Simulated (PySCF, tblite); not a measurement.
# C₃H₁₂B₂GeO₂: geometry, infrared bands and NMR shifts

Wanted: the infrared bands and NMR shifts of C₃H₁₂B₂GeO₂ (`BO[B]([GeH3])OC(C)C`), by calculation.

The runs use tblite 0.8.0 and PySCF 2.14.0, with density-fitted response routines of our own; the level of theory stands in each step. All values are computed, except where a source is named. Atoms count from 0, in the outputs and in this text.

### 1 Starting geometry

20 atoms, charge 0, multiplicity 1; geometry from: force field or distance geometry start.

Bonds of the start (Å): B0–O1 1.46, O1–B2 1.48, B2–Ge3 2.03, B2–O4 1.44, O4–C5 1.37, C5–C6 1.52, C5–C7 1.52, B0–H8 1.19, B0–H9 1.20, Ge3–H10 1.56, Ge3–H11 1.57, Ge3–H12 1.55, C5–H13 1.10, C6–H14 1.12, C6–H15 1.11, C6–H16 1.11, C7–H17 1.11, C7–H18 1.12, C7–H19 1.10.

### 2 Optimising the geometry with GFN2-xTB

The job: settings as JSON, then the geometry in Å.

```
{"job": {"kind": "relax", "xc": "GFN2-xTB", "basis": "xTB"}, "charge": 0, "multiplicity": 1}
B     -3.126600     1.460700     0.203800
O     -1.691800     1.709600     0.261300
B     -0.924800     0.445700     0.124500
Ge    -2.062600    -1.153400    -0.386500
O      0.363800     0.552000    -0.507400
C      1.387900    -0.024900     0.201000
C      2.463100     1.043400     0.364900
C      2.012900    -1.085600    -0.686900
H     -3.729900     1.520900    -0.821600
H     -3.579800     0.694700     1.005900
H     -1.200200    -2.233300    -1.115500
H     -2.764100    -1.787300     0.863000
H     -3.098900    -0.629300    -1.411300
H      1.091000    -0.482600     1.151500
H      2.024400     2.066200     0.518100
H      3.221300     0.777900     1.127600
H      3.004700     1.105400    -0.607200
H      2.771900    -0.551700    -1.299100
H      2.583200    -1.839200    -0.087900
H      1.249300    -1.578600    -1.310800
```

Started as:

```sh
> OMP_NUM_THREADS=1 python probes_run.py task.json out
```

This one command runs all jobs of the session in turn.

Standard output:

```text
step      E/eV     max force
  0    -682.90330    3.724
  1    -683.54748    2.246
  2    -683.91302    1.529
  3    -684.04227    1.193
  4    -684.31300    0.909
  5    -684.37577    0.744
  6    -684.50935    0.712
  7    -684.56794    0.646
  8    -684.67949    0.871
  9    -684.73898    0.847
 10    -684.80704    0.580
 11    -684.85969    0.599
 12    -684.91717    0.623
 13    -684.99174    0.736
 14    -685.04222    0.480
 15    -685.06978    0.351
 16    -685.10051    0.418
 17    -685.12631    0.435
 18    -685.15617    0.477
 19    -685.18544    0.421
 20    -685.21036    0.430
 21    -685.22836    0.570
 22    -685.24345    0.387
 23    -685.26114    0.325
 24    -685.28997    0.427
 25    -685.30664    0.431
 26    -685.32358    0.282
 27    -685.33536    0.193
 28    -685.34567    0.250
 29    -685.35363    0.213
 30    -685.36014    0.174
 31    -685.36591    0.192
 32    -685.37301    0.222
 33    -685.38374    0.353
 34    -685.39706    0.425
 35    -685.41281    0.350
 36    -685.42927    0.289
 37    -685.44561    0.283
 38    -685.46022    0.343
 39    -685.47425    0.267
 40    -685.48139    0.201
 41    -685.48639    0.156
 42    -685.49031    0.193
 43    -685.49520    0.190
 44    -685.49939    0.134
 45    -685.50290    0.113
 46    -685.50531    0.105
 47    -685.50772    0.102
 48    -685.51076    0.118
 49    -685.51469    0.148
 50    -685.51905    0.167
 51    -685.52334    0.169
 52    -685.52679    0.195
 53    -685.53108    0.142
 54    -685.53561    0.136
 55    -685.53857    0.128
 56    -685.54058    0.087
 57    -685.54228    0.091
 58    -685.54385    0.091
 59    -685.54522    0.079
 60    -685.54639    0.081
 61    -685.54763    0.092
 62    -685.54897    0.095
 63    -685.55037    0.100
 64    -685.55186    0.085
 65    -685.55363    0.131
 66    -685.55575    0.120
 67    -685.55799    0.110
 68    -685.55980    0.110
 69    -685.56136    0.082
 70    -685.56269    0.084
 71    -685.56394    0.087
 72    -685.56503    0.072
 73    -685.56604    0.076
 74    -685.56700    0.073
 75    -685.56791    0.067
 76    -685.56864    0.060
 77    -685.56925    0.056
 78    -685.56999    0.070
 79    -685.57113    0.084
 80    -685.57289    0.109
 81    -685.57536    0.118
 82    -685.57847    0.151
 83    -685.58206    0.176
 84    -685.58594    0.161
 85    -685.58948    0.139
 86    -685.59227    0.123
 87    -685.59417    0.115
 88    -685.59616    0.123
 89    -685.59815    0.108
 90    -685.60290    0.155
 91    -685.60530    0.178
 92    -685.61035    0.180
 93    -685.61497    0.184
 94    -685.62023    0.141
 95    -685.62371    0.163
 96    -685.62701    0.135
 97    -685.62941    0.119
 98    -685.63277    0.128
 99    -685.63608    0.186
100    -685.64109    0.156
101    -685.64495    0.159
102    -685.64769    0.135
103    -685.65045    0.155
104    -685.65433    0.179
105    -685.65740    0.174
106    -685.65970    0.099
107    -685.66177    0.135
108    -685.66486    0.118
109    -685.66739    0.152
110    -685.67015    0.102
111    -685.67177    0.069
112    -685.67295    0.121
113    -685.67391    0.108
114    -685.67495    0.110
115    -685.67595    0.076
116    -685.67701    0.067
117    -685.67809    0.073
118    -685.67896    0.078
119    -685.67967    0.077
120    -685.68038    0.067
121    -685.68114    0.058
122    -685.68176    0.046
123    -685.68214    0.042
124    -685.68240    0.027
125    -685.68270    0.036
126    -685.68305    0.038
127    -685.68341    0.040
128    -685.68369    0.034
129    -685.68386    0.026
130    -685.68402    0.024
131    -685.68418    0.023
132    -685.68435    0.029
133    -685.68450    0.025
134    -685.68462    0.023
135    -685.68472    0.024
136    -685.68484    0.027
137    -685.68499    0.031
138    -685.68521    0.032
139    -685.68549    0.035
140    -685.68581    0.038
141    -685.68614    0.045
142    -685.68650    0.048
143    -685.68690    0.044
144    -685.68737    0.047
145    -685.68786    0.053
146    -685.68832    0.064
147    -685.68869    0.057
148    -685.68900    0.038
149    -685.68925    0.038
150    -685.68940    0.029
151    -685.68951    0.026
152    -685.68960    0.020
153    -685.68967    0.017
154    -685.68973    0.024
155    -685.68980    0.028
156    -685.68991    0.031
157    -685.69013    0.038
158    -685.69047    0.045
159    -685.69091    0.058
160    -685.69136    0.058
161    -685.69174    0.045
162    -685.69203    0.047
163    -685.69235    0.059
164    -685.69271    0.039
165    -685.69320    0.044
166    -685.69360    0.040
167    -685.69399    0.047
168    -685.69436    0.049
169    -685.69476    0.048
170    -685.69517    0.060
171    -685.69554    0.061
172    -685.69590    0.034
173    -685.69613    0.021
174    -685.69620    0.019
175    -685.69629    0.018
176    -685.69635    0.013
177    -685.69642    0.016
178    -685.69650    0.020
179    -685.69657    0.019
180    -685.69664    0.013
181    -685.69670    0.015
182    -685.69675    0.016
183    -685.69683    0.016
184    -685.69689    0.017
185    -685.69696    0.016
186    -685.69702    0.015
187    -685.69708    0.018
188    -685.69712    0.025
189    -685.69719    0.018
190    -685.69728    0.018
191    -685.69735    0.021
192    -685.69744    0.020
193    -685.69752    0.017
194    -685.69760    0.015
195    -685.69764    0.013
196    -685.69767    0.012
197    -685.69768    0.008
```

Along the way: (not every step is listed)

| step | energy from step 0 (eV) | largest force (eV/Å) |
| --- | --- | --- |
| 0 | 0.0000 | 3.7240 |
| 1 | -0.6442 | 2.2458 |
| 2 | -1.0097 | 1.5295 |
| 3 | -1.1390 | 1.1930 |
| 4 | -1.4097 | 0.9086 |
| 5 | -1.4725 | 0.7437 |
| 6 | -1.6061 | 0.7122 |
| 7 | -1.6646 | 0.6456 |
| 8 | -1.7762 | 0.8707 |
| 26 | -2.4203 | 0.2819 |
| 44 | -2.5961 | 0.1338 |
| 62 | -2.6457 | 0.0947 |
| 80 | -2.6696 | 0.1093 |
| 98 | -2.7295 | 0.1283 |
| 116 | -2.7737 | 0.0673 |
| 134 | -2.7813 | 0.0233 |
| 152 | -2.7863 | 0.0202 |
| 170 | -2.7919 | 0.0603 |
| 188 | -2.7938 | 0.0252 |
| 192 | -2.7941 | 0.0198 |
| 193 | -2.7942 | 0.0166 |
| 194 | -2.7943 | 0.0149 |
| 195 | -2.7943 | 0.0134 |
| 196 | -2.7944 | 0.0117 |
| 197 | -2.7944 | 0.0083 |

Close pairs (by a distance rule), those that changed most:

| bond | before (Å) | after (Å) | change (Å) |
| --- | --- | --- | --- |
| O1–B2 | 1.485 | 1.315 | -0.169 |
| B0–O1 | 1.457 | 1.302 | -0.155 |
| B2–O4 | 1.439 | 1.348 | -0.091 |
| Ge3–H11 | 1.567 | 1.504 | -0.063 |
| Ge3–H10 | 1.562 | 1.505 | -0.057 |
| Ge3–H12 | 1.549 | 1.498 | -0.051 |
| O4–C5 | 1.372 | 1.413 | +0.041 |
| C6–H14 | 1.123 | 1.087 | -0.036 |

The final coordinates are the input of the step that follows.

### 3 Infrared spectrum with GFN2-xTB

The job: settings as JSON, then the geometry in Å.

```
{"job": {"kind": "ir", "xc": "GFN2-xTB", "basis": "xTB"}, "charge": 0, "multiplicity": 1}
B     -2.975232     2.053558    -0.550830
O     -2.080930     1.126018    -0.362822
B     -1.126481     0.248225    -0.141806
Ge    -1.684265    -1.693526     0.237954
O      0.148697     0.683547    -0.175660
C      1.279631    -0.144694     0.005125
C      2.226029     0.528876     0.994034
C      1.949404    -0.386228    -1.344995
H     -3.370299     2.264101    -1.642920
H     -3.395856     2.652726     0.375742
H     -1.093015    -2.770776    -0.631361
H     -1.374731    -2.237350     1.605806
H     -3.155152    -1.950388     0.117795
H      0.954289    -1.115568     0.420800
H      1.718736     0.692316     1.941461
H      3.096619    -0.098627     1.161816
H      2.547255     1.490408     0.601810
H      2.255601     0.561865    -1.780148
H      2.822080    -1.020824    -1.220149
H      1.252473    -0.872979    -2.024386
```

Standard output:

```text
mode    cm-1     km/mol
  1       7.1      0.04
  2      64.6      0.09
  3      82.3      0.40
  4      97.6      0.37
  5     103.0      1.01
  6     107.4      0.28
  7     178.8      0.00
  8     207.6      0.34
  9     253.0     17.96
 10     261.3      3.35
 11     302.0      0.25
 12     321.7      5.73
 13     345.2     24.45
 14     417.4     16.90
 15     434.0     33.96
 16     464.3     24.11
 17     506.8      1.63
 18     542.3     16.82
 19     828.4    641.20
 20     873.6      0.37
 21     882.8    142.98
 22     910.9    109.66
 23     915.0     93.47
 24     940.1      6.80
 25     950.7      6.47
 26     952.8     57.55
 27     970.2      0.54
 28    1029.3     13.02
 29    1142.6     35.93
 30    1146.0     29.51
 31    1172.4     10.97
 32    1203.6    401.47
 33    1259.1    144.38
 34    1309.8     13.71
 35    1325.2     22.06
 36    1391.0     15.06
 37    1403.5      7.47
 38    1471.9      1.80
 39    1481.3      3.08
 40    1483.7      1.07
 41    1495.2      3.51
 42    1555.6    588.06
 43    1940.0    281.95
 44    2009.2    555.21
 45    2048.8    559.91
 46    2531.0    200.96
 47    2540.4    187.77
 48    2797.2     89.25
 49    3028.3     27.81
 50    3041.3      3.34
 51    3045.2     29.30
 52    3047.1     18.69
 53    3047.6      8.66
 54    3052.4     51.88
```

The strongest bands and the atoms that carry them (share of the mass-weighted mode):

| cm⁻¹ | km/mol | atoms |
| --- | --- | --- |
| 828 | 641.2 | H12 29 %, H10 28 %, H11 27 % |
| 1204 | 401.5 | O4 28 %, B2 19 %, H8 18 %, H9 18 % |
| 1556 | 588.1 | O1 57 %, B0 25 %, B2 17 % |
| 1940 | 281.9 | H10 47 %, H11 37 %, H12 15 % |
| 2009 | 555.2 | H11 53 %, H10 45 % |
| 2049 | 559.9 | H12 84 % |
| 2531 | 201.0 | H9 77 %, H8 19 % |
| 2540 | 187.8 | H8 74 %, H9 16 %, B0 10 % |

### 4 Shielding tensors: PBE0/pcSseg-1

Settings changed since step 3:

```diff
@@ -1,2 +1,2 @@
-{"job": {"kind": "ir", "xc": "GFN2-xTB", "basis": "xTB"}, "charge": 0, "multiplicity": 1}
+{"job": {"kind": "nmr", "xc": "PBE0", "basis": "pcSseg-1"}, "charge": 0, "multiplicity": 1}
 B     -2.975232     2.053558    -0.550830
```

Level: GIAO PBE0/pcSseg-1 NMR shielding, non-relativistic, gas phase.

Standard output:

```text
coarse grid: 73344 points
cycle   1  E = -2397.7399091593  dE =  2.477e-01  |g| = 1.162e+00  |ddm| = 3.851e+00
cycle   2  E = -2397.5504757410  dE =  1.894e-01  |g| = 1.509e+00  |ddm| = 1.632e+00
cycle   3  E = -2397.8916270380  dE = -3.412e-01  |g| = 2.210e-01  |ddm| = 1.208e+00
cycle   4  E = -2397.8996853327  dE = -8.058e-03  |g| = 6.336e-02  |ddm| = 1.793e-01
cycle   5  E = -2397.9001864619  dE = -5.011e-04  |g| = 9.044e-03  |ddm| = 4.823e-02
cycle   6  E = -2397.9001974053  dE = -1.094e-05  |g| = 4.828e-03  |ddm| = 1.024e-02
cycle   7  E = -2397.9002012334  dE = -3.828e-06  |g| = 1.038e-03  |ddm| = 3.339e-03
final grid: 155960 points
cycle   8  E = -2397.9002656733  dE =  2.194e-07  |g| = 1.727e-03  |ddm| = 2.599e-03
cycle   9  E = -2397.9002646837  dE =  9.897e-07  |g| = 2.967e-03  |ddm| = 2.993e-03
cycle  10  E = -2397.9002661943  dE = -1.511e-06  |g| = 1.724e-04  |ddm| = 1.813e-03
cycle  11  E = -2397.9002661989  dE = -4.580e-09  |g| = 2.589e-05  |ddm| = 1.487e-04
cycle  12  E = -2397.9002661990  dE = -9.823e-11  |g| = 4.757e-06  |ddm| = 2.504e-05
converged SCF energy = -2397.9002661990

GIAO shielding tensors (ppm)
atom      isotropic    diamagn.    paramagn.     s11        s22        s33       span
  0 B       59.057     194.313    -135.256      9.698     57.222    110.251    100.553
  1 O       39.943     391.091    -351.148    -69.656     15.243    174.240    243.896
  2 B       74.613     198.544    -123.931     54.200     80.046     89.593     35.393
  3 Ge    1726.869    2758.586   -1031.717   1659.727   1736.341   1784.538    124.812
  4 O      123.808     399.305    -275.496    -52.611    181.660    242.377    294.988
  5 C      112.197     242.889    -130.692     85.531     98.112    152.948     67.417
  6 C      160.554     247.608     -87.055    142.871    152.538    186.251     43.380
  7 C      159.484     248.620     -89.136    140.692    152.057    185.704     45.011
  8 H       26.346      29.971      -3.624     25.537     25.920     27.582      2.045
  9 H       26.339      30.153      -3.814     25.525     25.896     27.597      2.071
 10 H       28.522      30.678      -2.156     21.670     24.240     39.656     17.986
 11 H       28.487      30.603      -2.116     21.816     23.734     39.912     18.096
 12 H       28.980      29.771      -0.791     22.199     23.147     41.595     19.396
 13 H       27.414      33.469      -6.055     23.414     26.890     31.937      8.523
 14 H       30.225      30.559      -0.333     25.930     28.740     36.006     10.076
 15 H       30.627      29.372       1.255     26.676     28.119     37.085     10.408
 16 H       30.232      29.976       0.256     27.067     28.276     35.354      8.287
 17 H       30.288      30.277       0.011     27.308     28.230     35.325      8.018
 18 H       30.631      29.678       0.953     26.761     27.985     37.147     10.386
 19 H       30.262      31.237      -0.974     25.707     29.899     35.182      9.475
```

It took 62 s on 1 thread of Arm Neoverse V2, shared host; peak memory 0.97 GiB.

Shifts follow as δ = σ(reference) − σ, with reference shieldings (ppm) from runs at the same level and on the same kind of geometry: ¹H TMS 31.72, ¹³C TMS 186.9, ¹⁷O H2O 336.1, ¹¹B BF3·OEt2 100.1, ⁷³Ge GeMe4 1331. The references are single molecules in the gas phase, so shifts against H2O, NH3, PH3, H3PO4 or CFCl3 are not on the usual liquid scales and can be off by tens of ppm. Atoms listed in one row are averaged.

| atoms | environment | σ (ppm) | δ (ppm) |
| --- | --- | --- | --- |
| C5 | sp3 CH bonded to O | 112.2 | 74.7 |
| C6, C7 | methyl carbon | 160.0 | 26.9 |
| H8, H9 | hydrogen on a boron bonded to O | 26.34 | 5.37 |
| H13 | hydrogen on an sp3 CH bonded to O | 27.41 | 4.30 |
| H10, H11, H12 | hydrogen on a germanium bonded to B | 28.66 | 3.05 |
| H14, H15, H16, H17, H18, H19 | hydrogen on a methyl carbon | 30.38 | 1.34 |
| B0 | boron bonded to O, 2 H | 59.1 | 41.0 |
| B2 | boron bonded to Ge, 2 O | 74.6 | 25.5 |
| O1 | oxygen bonded to 2 B | 39.9 | 296.1 |
| O4 | oxygen bonded to C, B | 123.8 | 212.3 |
| Ge3 | germanium bonded to B, 3 H | 1727 | -396 |

Charges from the same density, by scheme (e):

| atoms | Mulliken | IAO | Hirshfeld | ESP fit |
| --- | --- | --- | --- | --- |
| B0 | 0.25 | 0.17 | 0.19 | 0.36 |
| O1 | -0.34 | -0.33 | -0.17 | -0.21 |
| B2 | 0.54 | 0.29 | 0.19 | 0.39 |
| Ge3 | -0.21 | 0.23 | 0.19 | -0.01 |
| O4 | -0.46 | -0.38 | -0.16 | -0.46 |
| C5 | -0.10 | 0.12 | 0.06 | 0.64 |
| C6, C7 | -0.22 | -0.43 | -0.12 | -0.59 |

Mayer bond orders: B0–O1 1.22, O1–B2 1.09, B2–Ge3 0.88, B2–O4 1.21, O4–C5 0.84, C5–C6 1.04, C5–C7 1.05.

Orbitals, density, ELF and potential are computed afterwards from the orbital file.

Frontier orbitals at PBE0/pcSseg-1, with the share of their density that lies nearest to each atom:

| orbital | energy (eV) | lies on |
| --- | --- | --- |
| HOMO | -8.26 | O1, O4 about 21 % each; H8, H9 about 19 % each; B0 6 % |
| LUMO | -0.56 | B0 47 %; H8, H9 about 16 % each; O1 12 % |

ELF in a plane through or near 7 of the atoms.

Ten even steps from '0' (0.00) to '9' (1.00):
```
0000000000000000000000000000
0000000000000000000000000000
0000000000000000000000000000
0000000000000000000000000000
0000000000000000000012100000
0000000488300000000136530000
0000000688302651035304741000
0000000243105884178811431000
0000000013537337382682110000
0000000014367785957873000000
0000000003225342423330000000
0000000001797028984000000000
0000000001897023223565100000
0000000000230131671999700000
0000000000000364225999900000
0000000000001578436999600000
0000000000000245201464000000
0000000000000000000000000000
0000000000000000000000000000
0000000000000000000000000000
```
The map spans 12.7 Å across and 10.9 Å up, centred on the molecule. Atoms in the plane (x, y in Å): B0 (3.3, 1.6), O1 (2.2, 0.8), B2 (1.2, 0.1), Ge3 (1.4, -2.0), O4 (0.0, 0.7), C5 (-1.3, 0.1), H12 (2.8, -2.5).

log10 of the density (e/Å³) in the same plane.

Ten even steps from '0' (-4.0) to '9' (1.9):
```
0000000000000000000000000000
0000000000000000000000000000
0000000000000000000001000000
0000000000000000001122211000
0000001222210000112334332100
0000012344332332234455543210
0000123455444444445566654210
0000123455556665567777553210
0000233456667887678865443100
0001234456787777877764332100
0000123456676666766543221000
0000123345666556665443210000
0000012234555456776543210000
0000001123344456996664321000
0000000011223456776665321000
0000000000123455555554320000
0000000000012344444433210000
0000000000001223322221100000
0000000000000111111100000000
0000000000000000000000000000
```
The map spans 12.7 Å across and 10.9 Å up, centred on the molecule. Atoms in the plane (x, y in Å): B0 (3.3, 1.6), O1 (2.2, 0.8), B2 (1.2, 0.1), Ge3 (1.4, -2.0), O4 (0.0, 0.7), C5 (-1.3, 0.1), H12 (2.8, -2.5).

On the surface of density 0.002 e/bohr³ the electrostatic potential runs from -0.91 V near O4 to 1.02 V near B0.

### 5 Results

| quantity | value |
| --- | --- |
| strongest single infrared mode (GFN2-xTB) | 828 cm⁻¹, 641 km/mol |
| zero-point energy (GFN2-xTB) | 92.8 kcal/mol |
| ¹³C shifts against TMS (PBE0/pcSseg-1, means over atoms taken as alike) | 74.7, 26.9 ppm |
| ¹H shifts against TMS (PBE0/pcSseg-1, means over atoms taken as alike) | 5.37, 4.30, 3.05, 1.34 ppm |
| ¹¹B shifts against BF3·OEt2 (PBE0/pcSseg-1) | 41.0, 25.5 ppm |
| ¹⁷O shifts against H2O (PBE0/pcSseg-1) | 296.1, 212.3 ppm |
| ⁷³Ge shifts against GeMe4 (PBE0/pcSseg-1) | -396 ppm |
| surface potential, least and greatest | -0.91 V and 1.02 V |

In words: Over 197 steps the energy fell by 2.794 eV; of the close pairs, O1–B2 changed most, 1.485 to 1.315 Å. All 54 modes are real, so the xTB geometry is a minimum. The strongest single mode, at 828 cm⁻¹, has its largest shares on H12, H10 and H11 (the list is cut at 3 atoms). Unscaled tight-binding wavenumbers are off by several per cent, some by more. Its intensities can rank the bands wrongly. C5 (sp3 CH bonded to O) lies farthest downfield among carbon, at 74.7 ppm; deshielded by the electronegative neighbour. At PBE0/pcSseg-1: The largest span, 295 ppm, is at O4, where the paramagnetic term is -275 ppm. At PBE0/pcSseg-1, counted by nearest atom on the grid, the HOMO lies on O1, O4 about 21 % each; H8, H9 about 19 % each, the LUMO on B0 47 %; H8, H9 about 16 % each. Spin-orbit coupling is left out, which matters for shieldings and couplings at and beside the heavy atoms.
